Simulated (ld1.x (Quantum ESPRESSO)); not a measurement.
# Pseudopotential generation for S: ultrasoft, PBE

Aim: build the potential from the settings below, then test how well it stands in for the atom: other configurations, scattering, ghost states and the plane-wave cutoff that it needs.

Method: ld1.x (Quantum ESPRESSO) 7.5, PBE, scalar-relativistic.

### 1 Settings

Typed settings, in words:

| Property | Result |
| --- | --- |
| element | sulfur (S, Z = 16) |
| type | ultrasoft |
| frozen core | [Ne] |
| valence charge | 6 |
| reference configuration | 3s2 3p4 |
| partial waves | 3s (bound): rcut 1.00, rcutus 1.25 bohr; 3s channel at -0.75 Ry: rcut 1.00, rcutus 1.25 bohr; 3p (bound): rcut 1.55, rcutus 1.85 bohr; 3p channel at -0.1 Ry: rcut 1.55, rcutus 1.85 bohr; 3d channel at 0.1 Ry: rcut 1.30, rcutus 1.55 bohr; 3d channel at 1.85 Ry: rcut 1.30, rcutus 1.55 bohr |
| local potential | all-electron potential smoothed inside 1.00 bohr (lloc = -1) |
| core correction | not asked for |
| augmentation charge | PSQ, inside the norm-conserving radii |

The nodes and maxima of the atom's own shells, from an earlier all-electron run, set the scale for the radii.

All-electron outer shells of the reference configuration (PBE, scalar-relativistic, ld1.x):

```json
{"shell": "2s", "level (eV)": "-211.71", "outermost node (bohr)": "0.13", "outermost maximum (bohr)": "0.39"}
{"shell": "2p", "level (eV)": "-156.51", "outermost node (bohr)": "–", "outermost maximum (bohr)": "0.33"}
{"shell": "3s", "level (eV)": "-17.26", "outermost node (bohr)": "0.60", "outermost maximum (bohr)": "1.40"}
{"shell": "3p", "level (eV)": "-7.01", "outermost node (bohr)": "0.58", "outermost maximum (bohr)": "1.61"}
```

### 2 Generating the potential

Contents of S.in:

```
 &input
   title='S', zed=16., rel=1, dft='PBE', iswitch=3,
   config='[Ne] 3s2 3p4 3d-2',
   nld=3, rlderiv=2.00, eminld=-3.0, emaxld=5.0, deld=0.02
 /
 &inputp
   pseudotype=3, tm=.true., lloc=-1, rcloc=1.00,
   nlcc=.false.,
   which_augfun='PSQ', rmatch_augfun_nc=.true.,
   file_pseudopw='S.UPF', file_wfcaegen='ae.wfc', file_wfcncgen='nc.wfc', file_beta='beta', file_chi='chi', file_wfcusgen='us.wfc'
 /
6
3S  1  0   2.00   0.00  1.00  1.25  0.0
3S  1  0   0.00  -0.75  1.00  1.25  0.0
3P  2  1   4.00   0.00  1.55  1.85  0.0
3P  2  1   0.00  -0.10  1.55  1.85  0.0
3D  3  2  -2.00   0.10  1.30  1.55  0.0
3D  3  2  -2.00   1.85  1.30  1.55  0.0
 &test
   configts(1)='3s2 3p4'
 /
```

Command:

```
ld1.x < S.in > S.out
```

Output in S.out (without the banner and most projector matrices):

```text
     Program LD1 v.7.5
     --------------------------- All-electron run ----------------------------

     S
     scalar relativistic calculation

     atomic number is 16.00
     dft =PBE   lsd =0 sic =0 latt =0  beta=0.20 tr2=1.0E-14
     Exchange-correlation= PBE
                           (   1   4   3   4   0   0   0)
     mesh =1151 r(mesh) =  99.72449 a.u. xmin = -7.00 dx = 0.01250
     1 Ry =  13.60569312 eV, c = 137.03599908

     n l     nl                  e(Ry)          e(Ha)          e(eV)
     1 0     1S 1( 2.00)      -176.8331       -88.4165     -2405.9365
     2 0     2S 1( 2.00)       -15.5603        -7.7802      -211.7088
     2 1     2P 1( 6.00)       -11.5030        -5.7515      -156.5061
     3 0     3S 1( 2.00)        -1.2683        -0.6342       -17.2564
     3 1     3P 1( 4.00)        -0.5151        -0.2576        -7.0088

     final scf error:  6.2E-15 reached in  25 iterations

     Etot =    -798.093270 Ry,    -399.046635 Ha,  -10858.612115 eV

     Ekin =     801.127734 Ry,     400.563867 Ha,   10899.898095 eV
     Encl =   -1902.852675 Ry,    -951.426337 Ha,  -25889.629551 eV
     Eh   =     354.564312 Ry,     177.282156 Ha,    4824.093217 eV
     Exc  =     -50.932640 Ry,     -25.466320 Ha,    -692.973876 eV

     normalization and overlap integrals

     s(1S/1S) =  1.000000  <r> =   0.0969  <r2> =    0.0126  r(max) =   0.0633
     s(2S/2S) =  1.000000  <r> =   0.4790  <r2> =    0.2731  r(max) =   0.3877
     s(2P/2P) =  1.000000  <r> =   0.4425  <r2> =    0.2449  r(max) =   0.3254
     s(3S/3S) =  1.000000  <r> =   1.6944  <r2> =    3.3424  r(max) =   1.4048
     s(3P/3P) =  1.000000  <r> =   2.0716  <r2> =    5.1763  r(max) =   1.6119

     ------------------------ End of All-electron run ------------------------

     --------------------- Generating US pseudopotential ---------------------

      Generating local potential from pseudized AE potential:
      Matching radius rcloc =   1.0000

      Local pseudo, rcloc= 1.002 Estimated cut-off energy=    23.55 Ry
      Wfc-us  3S rcutus= 1.255  Estimated cut-off energy=    26.99 Ry
      Wfc-us  3S rcutus= 1.255  Estimated cut-off energy=    27.65 Ry
      Wfc-us  3P rcutus= 1.873  Estimated cut-off energy=    21.86 Ry
      Wfc-us  3P rcutus= 1.873  Estimated cut-off energy=    22.84 Ry
      Wfc-us  3D rcutus= 1.533  Estimated cut-off energy=    45.29 Ry
      Wfc-us  3D rcutus= 1.533  Estimated cut-off energy=    48.48 Ry

     Q pseudized with Bessel functions
     Expected ecutrho=     294.2902 due to l1=  0   l2=  2

     ------------------- End of pseudopotential generation -------------------

     [... the all-electron block is printed once more ...]


     Computing logarithmic derivative in   2.00608
     Computing logarithmic derivative in   2.00608
     Computing the partial wave expansion
     R is outside the sphere for l=    0 j= 0.00
     R is outside the sphere for l=    0 j= 0.00
     R is outside the sphere for l=    1 j= 0.00
     R is outside the sphere for l=    1 j= 0.00
     R is outside the sphere for l=    2 j= 0.00
     R is outside the sphere for l=    2 j= 0.00

     ---------------------- Testing the pseudopotential ----------------------

     S
     scalar relativistic calculation

     atomic number is 16.00   valence charge is  6.00
     dft =PBE   lsd =0 sic =0 latt =0  beta=0.20 tr2=1.0E-14
     mesh =1151 r(mesh) =  99.72449 xmin = -7.00 dx = 0.01250

     n l     nl             e AE (Ry)        e PS (Ry)    De AE-PS (Ry)
     1 0     3S   1( 2.00)       -1.26832       -1.26833        0.00001
     2 1     3P   1( 4.00)       -0.51514       -0.51514        0.00000

     eps = 4.4E-16  iter =  4

     Etot =    -798.093270 Ry,    -399.046635 Ha,  -10858.612115 eV
     Etotps =   -20.172192 Ry,     -10.086096 Ha,    -274.456652 eV

     Ekin =       8.006005 Ry,       4.003003 Ha,     108.927252 eV
     Encl =     -45.470941 Ry,     -22.735470 Ha,    -618.663667 eV
     Ehrt =      16.797081 Ry,       8.398540 Ha,     228.535924 eV
     Ecxc =      -4.190470 Ry,      -2.095235 Ha,     -57.014254 eV
     Epseu=       4.686133 Ry,       2.343067 Ha,      63.758093 eV

     ---------------------- End of pseudopotential test ----------------------
```

Wall time 0.99 s (1 thread, shared host). This counts the later configuration tests of the new file too.

All-electron and pseudo partial waves u(r) = r·R(r), from the program's wave files:

```csv
r (bohr),3p AE,3p PS,3s AE,3s PS
0.093,-0.1473,0.0088,0.1307,0.0255
0.185,-0.2931,0.0343,-0.1995,0.0549
0.278,-0.3287,0.0757,-0.3868,0.0924
0.370,-0.2741,0.1297,-0.3888,0.1398
0.463,-0.1660,0.1944,-0.2697,0.1995
0.555,-0.0358,0.2652,-0.0939,0.2698
0.648,0.1001,0.3398,0.0992,0.3505
0.740,0.2273,0.4132,0.2803,0.4365
0.833,0.3427,0.4837,0.4404,0.5254
0.925,0.4410,0.5471,0.5706,0.6103
1.018,0.5244,0.6027,0.6738,0.6880
1.110,0.5912,0.6482,0.7491,0.7522
1.203,0.6437,0.6839,0.8005,0.8006
1.295,0.6819,0.7093,0.8300,0.8300
1.388,0.7082,0.7258,0.8417,0.8417
1.480,0.7237,0.7339,0.8386,0.8386
1.573,0.7303,0.7352,0.8239,0.8239
1.665,0.7292,0.7311,0.8004,0.8004
1.758,0.7221,0.7224,0.7701,0.7701
1.850,0.7100,0.7100,0.7355,0.7355
1.943,0.6938,0.6938,0.6975,0.6975
2.035,0.6748,0.6748,0.6582,0.6582
2.128,0.6533,0.6533,0.6177,0.6177
2.220,0.6305,0.6305,0.5778,0.5778
2.313,0.6062,0.6062,0.5382,0.5382
2.405,0.5816,0.5816,0.5001,0.5001
```

### 3 Testing the new file in other configurations

Contents of S.test.in:

```
 &input
   title='S', zed=16., rel=1, dft='PBE', iswitch=2,
   config='[Ne] 3s2 3p4 3d-2'
 /
 &test
   file_pseudo='S.UPF', nconf=8,
   configts(1)='3s2 3p4',
   configts(2)='3s2 3p3',
   configts(3)='3s2 3p2',
   configts(4)='3s2 3p1',
   configts(5)='3s2 3p3.5',
   configts(6)='3s2 3p0',
   configts(7)='3s1 3p5',
   configts(8)='3s1 3p4'
 /
```

Command:

```
ld1.x < S.test.in > S.test.out
```

S.test.out, the pseudopotential blocks:

```text
     ---------------------- Testing the pseudopotential ----------------------

     S
     scalar relativistic calculation

     atomic number is 16.00   valence charge is  6.00
     dft =PBE   lsd =0 sic =0 latt =0  beta=0.20 tr2=1.0E-14
     mesh =1151 r(mesh) =  99.72449 xmin = -7.00 dx = 0.01250

     n l     nl             e AE (Ry)        e PS (Ry)    De AE-PS (Ry)
     1 0     3S   1( 2.00)       -1.26832       -1.26833        0.00001
     2 1     3P   1( 4.00)       -0.51514       -0.51514        0.00000

     eps = 4.3E-16  iter =  4

     Etot =    -798.093271 Ry,    -399.046635 Ha,  -10858.612127 eV
     Etotps =   -20.172192 Ry,     -10.086096 Ha,    -274.456652 eV

     Ekin =       8.006005 Ry,       4.003003 Ha,     108.927251 eV
     Encl =     -45.470941 Ry,     -22.735470 Ha,    -618.663667 eV
     Ehrt =      16.797081 Ry,       8.398540 Ha,     228.535924 eV
     Ecxc =      -4.190470 Ry,      -2.095235 Ha,     -57.014254 eV
     Epseu=       4.686133 Ry,       2.343067 Ha,      63.758093 eV

     ---------------------- End of pseudopotential test ----------------------

     ---------------------- Testing the pseudopotential ----------------------

     S
     scalar relativistic calculation

     atomic number is 16.00   valence charge is  6.00
     dft =PBE   lsd =0 sic =0 latt =0  beta=0.20 tr2=1.0E-14
     mesh =1151 r(mesh) =  99.72449 xmin = -7.00 dx = 0.01250

     n l     nl             e AE (Ry)        e PS (Ry)    De AE-PS (Ry)
     1 0     3S   1( 2.00)       -2.03078       -2.03155        0.00077
     2 1     3P   1( 3.00)       -1.23448       -1.23422       -0.00026

     eps = 8.9E-15  iter = 12

     Etot =    -797.228269 Ry,    -398.614134 Ha,  -10846.843171 eV
     Etotps =   -19.307214 Ry,      -9.653607 Ha,    -262.688027 eV
     dEtot_ae =       0.865002 Ry
     dEtot_ps =       0.864978 Ry,   Delta E=       0.000024 Ry

     Ekin =       7.302251 Ry,       3.651126 Ha,      99.352192 eV
     Encl =     -40.334027 Ry,     -20.167014 Ha,    -548.772397 eV
     Ehrt =      12.577648 Ry,       6.288824 Ha,     171.127616 eV
     Ecxc =      -3.576475 Ry,      -1.788237 Ha,     -48.660416 eV
     Epseu=       4.723389 Ry,       2.361694 Ha,      64.264977 eV

     ---------------------- End of pseudopotential test ----------------------

     ---------------------- Testing the pseudopotential ----------------------

     S
     scalar relativistic calculation

     atomic number is 16.00   valence charge is  6.00
     dft =PBE   lsd =0 sic =0 latt =0  beta=0.20 tr2=1.0E-14
     mesh =1151 r(mesh) =  99.72449 xmin = -7.00 dx = 0.01250

     n l     nl             e AE (Ry)        e PS (Ry)    De AE-PS (Ry)
     1 0     3S   1( 2.00)       -2.89551       -2.89662        0.00111
     2 1     3P   1( 2.00)       -2.05644       -2.05512       -0.00132

     eps = 3.2E-15  iter = 16

     Etot =    -795.590456 Ry,    -397.795228 Ha,  -10824.559602 eV
     Etotps =   -17.669994 Ry,      -8.834997 Ha,    -240.412516 eV
     dEtot_ae =       2.502814 Ry
     dEtot_ps =       2.502198 Ry,   Delta E=       0.000617 Ry

     Ekin =       6.136131 Ry,       3.068065 Ha,      83.486315 eV
     Encl =     -34.225396 Ry,     -17.112698 Ha,    -465.660231 eV
     Ehrt =       8.592469 Ry,       4.296235 Ha,     116.906500 eV
     Ecxc =      -2.875824 Ry,      -1.437912 Ha,     -39.127583 eV
     Epseu=       4.702626 Ry,       2.351313 Ha,      63.982483 eV

     ---------------------- End of pseudopotential test ----------------------

     ---------------------- Testing the pseudopotential ----------------------

     S
     scalar relativistic calculation

     atomic number is 16.00   valence charge is  6.00
     dft =PBE   lsd =0 sic =0 latt =0  beta=0.20 tr2=1.0E-14
     mesh =1151 r(mesh) =  99.72449 xmin = -7.00 dx = 0.01250

     n l     nl             e AE (Ry)        e PS (Ry)    De AE-PS (Ry)
     1 0     3S   1( 2.00)       -3.83970       -3.83919       -0.00051
     2 1     3P   1( 1.00)       -2.96012       -2.95678       -0.00334

     eps = 2.4E-15  iter = 11

     Etot =    -793.088429 Ry,    -396.544214 Ha,  -10790.517782 eV
     Etotps =   -15.170058 Ry,      -7.585029 Ha,    -206.399149 eV
     dEtot_ae =       5.004842 Ry
     dEtot_ps =       5.002134 Ry,   Delta E=       0.002708 Ry

     Ekin =       4.494111 Ry,       2.247055 Ha,      61.145494 eV
     Encl =     -27.278978 Ry,     -13.639489 Ha,    -371.149409 eV
     Ehrt =       5.140539 Ry,       2.570269 Ha,      69.940590 eV
     Ecxc =      -2.131015 Ry,      -1.065508 Ha,     -28.993937 eV
     Epseu=       4.605286 Ry,       2.302643 Ha,      62.658114 eV

     ---------------------- End of pseudopotential test ----------------------

     ---------------------- Testing the pseudopotential ----------------------

     S
     scalar relativistic calculation

     atomic number is 16.00   valence charge is  6.00
     dft =PBE   lsd =0 sic =0 latt =0  beta=0.20 tr2=1.0E-14
     mesh =1151 r(mesh) =  99.72449 xmin = -7.00 dx = 0.01250

     n l     nl             e AE (Ry)        e PS (Ry)    De AE-PS (Ry)
     1 0     3S   1( 2.00)       -1.63479       -1.63517        0.00038
     2 1     3P   1( 3.50)       -0.86020       -0.86014       -0.00006

     eps = 9.3E-16  iter = 11

     Etot =    -797.750778 Ry,    -398.875389 Ha,  -10853.952278 eV
     Etotps =   -19.829687 Ry,      -9.914843 Ha,    -269.796633 eV
     dEtot_ae =       0.342493 Ry
     dEtot_ps =       0.342505 Ry,   Delta E=      -0.000012 Ry

     Ekin =       7.711190 Ry,       3.855595 Ha,     104.916083 eV
     Encl =     -43.035832 Ry,     -21.517916 Ha,    -585.532320 eV
     Ehrt =      14.682102 Ry,       7.341051 Ha,     199.760179 eV
     Ecxc =      -3.897517 Ry,      -1.948759 Ha,     -53.028422 eV
     Epseu=       4.710370 Ry,       2.355185 Ha,      64.087847 eV

     ---------------------- End of pseudopotential test ----------------------

     ---------------------- Testing the pseudopotential ----------------------

     S
     scalar relativistic calculation

     atomic number is 16.00   valence charge is  6.00
     dft =PBE   lsd =0 sic =0 latt =0  beta=0.20 tr2=1.0E-14
     mesh =1151 r(mesh) =  99.72449 xmin = -7.00 dx = 0.01250

     n l     nl             e AE (Ry)        e PS (Ry)    De AE-PS (Ry)
     1 0     3S   1( 2.00)       -4.84547       -4.83971       -0.00576  !
     2 1     3P   1( 0.00)       -3.92855       -3.92287       -0.00568  !

     eps = 2.8E-16  iter = 14

     Etot =    -789.648916 Ry,    -394.824458 Ha,  -10743.720824 eV
     Etotps =   -11.734670 Ry,      -5.867335 Ha,    -159.658320 eV
     dEtot_ae =       8.444355 Ry
     dEtot_ps =       8.437522 Ry,   Delta E=       0.006833 Ry

     Ekin =       2.353499 Ry,       1.176749 Ha,      32.020984 eV
     Encl =     -19.570528 Ry,      -9.785264 Ha,    -266.270604 eV
     Ehrt =       2.443020 Ry,       1.221510 Ha,      33.238981 eV
     Ecxc =      -1.379791 Ry,      -0.689896 Ha,     -18.773018 eV
     Epseu=       4.419131 Ry,       2.209565 Ha,      60.125337 eV

     ---------------------- End of pseudopotential test ----------------------

     ---------------------- Testing the pseudopotential ----------------------

     S
     scalar relativistic calculation

     atomic number is 16.00   valence charge is  6.00
     dft =PBE   lsd =0 sic =0 latt =0  beta=0.20 tr2=1.0E-14
     mesh =1151 r(mesh) =  99.72449 xmin = -7.00 dx = 0.01250

     n l     nl             e AE (Ry)        e PS (Ry)    De AE-PS (Ry)
     1 0     3S   1( 1.00)       -1.31802       -1.30924       -0.00878  !
     2 1     3P   1( 5.00)       -0.55568       -0.55635        0.00067

     eps = 1.7E-15  iter = 11

     Etot =    -797.335435 Ry,    -398.667718 Ha,  -10848.301246 eV
     Etotps =   -19.418134 Ry,      -9.709067 Ha,    -264.197176 eV
     dEtot_ae =       0.757836 Ry
     dEtot_ps =       0.754058 Ry,   Delta E=       0.003778 Ry

     Ekin =       9.026494 Ry,       4.513247 Ha,     122.811708 eV
     Encl =     -44.470933 Ry,     -22.235466 Ha,    -605.057862 eV
     Ehrt =      16.530392 Ry,       8.265196 Ha,     224.907437 eV
     Ecxc =      -4.100741 Ry,      -2.050371 Ha,     -55.793424 eV
     Epseu=       3.596654 Ry,       1.798327 Ha,      48.934965 eV

     ---------------------- End of pseudopotential test ----------------------

     ---------------------- Testing the pseudopotential ----------------------

     S
     scalar relativistic calculation

     atomic number is 16.00   valence charge is  6.00
     dft =PBE   lsd =0 sic =0 latt =0  beta=0.20 tr2=1.0E-14
     mesh =1151 r(mesh) =  99.72449 xmin = -7.00 dx = 0.01250

     n l     nl             e AE (Ry)        e PS (Ry)    De AE-PS (Ry)
     1 0     3S   1( 1.00)       -2.07941       -2.07214       -0.00727  !
     2 1     3P   1( 4.00)       -1.27665       -1.27797        0.00132

     eps = 2.7E-15  iter = 14

     Etot =    -796.428698 Ry,    -398.214349 Ha,  -10835.964466 eV
     Etotps =   -18.510322 Ry,      -9.255161 Ha,    -251.845759 eV
     dEtot_ae =       1.664572 Ry
     dEtot_ps =       1.661870 Ry,   Delta E=       0.002702 Ry

     Ekin =       8.393981 Ry,       4.196990 Ha,     114.205929 eV
     Encl =     -39.311743 Ry,     -19.655871 Ha,    -534.863505 eV
     Ehrt =      12.342574 Ry,       6.171287 Ha,     167.929278 eV
     Ecxc =      -3.483048 Ry,      -1.741524 Ha,     -47.389283 eV
     Epseu=       3.547913 Ry,       1.773957 Ha,      48.271821 eV

     ---------------------- End of pseudopotential test ----------------------
```

Energies count from the reference configuration 3s2 3p4; the error is all-electron less pseudo.

| valence configuration | charge | ΔE all-electron (eV) | error AE − PS (meV) |
| --- | --- | --- | --- |
| 3s2 3p3 | +1 | 11.769 | +0.3 |
| 3s2 3p2 | +2 | 34.053 | +8.4 |
| 3s2 3p1 | +3 | 68.094 | +37 |
| 3s2 3p3.5 | +0.5 | 4.660 | -0.2 |
| 3s2 3p0 | +4 | 114.891 | +93 |
| 3s1 3p5 | 0 | 10.311 | +51 |
| 3s1 3p4 | +1 | 22.648 | +37 |

### 4 Logarithmic derivatives

Taken from the files of the generation run. The phase is arctan(r·u′/u) with u = r·R, unwrapped, with energies in Ry. A pole is an energy at which the radial function vanishes at the test radius. The pseudo phase is shifted by a multiple of π to meet the all-electron one at the reference energy. Levels narrower than the energy grid can be missing from the poles. The last column is the largest difference on the grid between −1 and +1 Ry.

```tsv
channel	radius (bohr)	reference (Ry)	poles AE	poles PS	window around the reference with phases within 0.05 rad (Ry)	largest difference near zero (rad)
s	2.01	-1.27	0.45	0.45	the whole range	0.000
p	2.01	-0.52	1.61	1.61	below 5.0	0.000
d	2.01	0.10	2.93	2.92	the whole range	0.000
```

Phases (rad) along the scan:

```csv
E (Ry),p AE,p PS,d AE,d PS
-3.00,1.198,1.198,1.290,1.290
-2.52,1.137,1.137,1.266,1.266
-2.04,1.038,1.038,1.235,1.235
-1.56,0.854,0.854,1.193,1.193
-1.08,0.439,0.438,1.133,1.133
-0.60,-0.399,-0.399,1.037,1.037
-0.12,-1.037,-1.037,0.862,0.862
0.36,-1.312,-1.312,0.477,0.477
0.84,-1.449,-1.449,-0.323,-0.323
1.32,-1.532,-1.533,-1.002,-1.002
1.80,-1.592,-1.593,-1.303,-1.303
2.28,-1.640,-1.641,-1.453,-1.453
2.76,-1.683,-1.685,-1.545,-1.546
3.24,-1.726,-1.729,-1.614,-1.614
3.72,-1.772,-1.779,-1.672,-1.673
4.20,-1.827,-1.841,-1.730,-1.731
4.68,-1.900,-1.930,-1.796,-1.799
```

### 5 Plane-wave convergence, by spherical Bessel functions

This step uses the generator's waves and projectors in a separate script. Basis: spherical Bessel functions vanishing at 20 bohr, q² up to the cutoff; potential fixed at the reference.

All-electron valence levels (Ry): 3s -1.2683, 3p -0.5151. The lowest levels of each channel (Ry) by cutoff; the last column sums, over occupied levels, occupation times the distance from the level at 400 Ry. A positive value at high cutoff is not a bound level.

```csv
cutoff (Ry),s #1,s #2,p #1,d #1,f #1,Σ f·Δε (mRy)
8,-1.2377,-0.0262,-0.4684,0.0706,0.1174,248.1
12,-1.2527,-0.0267,-0.5047,0.0705,0.1174,73.4
21,-1.2660,-0.0269,-0.5149,0.0703,0.1174,5.7
30,-1.2691,-1.0752,-0.5151,0.0703,0.1174,1.7
45,-3.2820,-1.2681,-0.5151,0.0702,0.1174,0.6
55,-3.6986,-1.2683,-0.5151,0.0702,0.1174,0.2
400,-3.8939,-1.2684,-0.5152,0.0702,0.1174,0.0
```

The sum stays within 10 mRy from 21 Ry and within 1 mRy from 45 Ry. The sum leaves out empty levels, which can need more. Ghost test: ghost state, bound below the all-electron valence or empty levels of the same l: s at -53.0 eV.

### 6 Summary of results

| quantity | value |
| --- | --- |
| cutoffs for 10 and 1 mRy, occupied levels | 21 Ry and 45 Ry |
| bound ghosts | s at -52.98 eV |
| largest test error (AE − PS) | +93 meV, for 3s2 3p0 |
| largest phase difference near zero energy, channels read | 0.000 rad |
| lowest eigenvalue of the overlap (Bessel basis) | 0.536 (s) |
| density cutoff estimated by the generator | 294 Ry |

A bound ghost (s) makes it unfit for use: electrons can fall into a state that the atom doesn't have. The worst unpolarised test, 3s2 3p0, is off by 93 meV on 114.9 eV; by total energies transferability rates as fair. That test lies far up in energy; among those under 40 eV, nearer to bonding, the largest error is 51 meV. The potential is soft on the atom at that tolerance: the looser tolerance needs 21 Ry. The slowest occupied level is 3s: taken alone it needs 30 Ry to come within 1 mRy, against 18 Ry for 3p. Near zero energy the phases of the channels with partial waves agree within 0.001 rad. These are tests on the free atom; a crystal test is still owed.
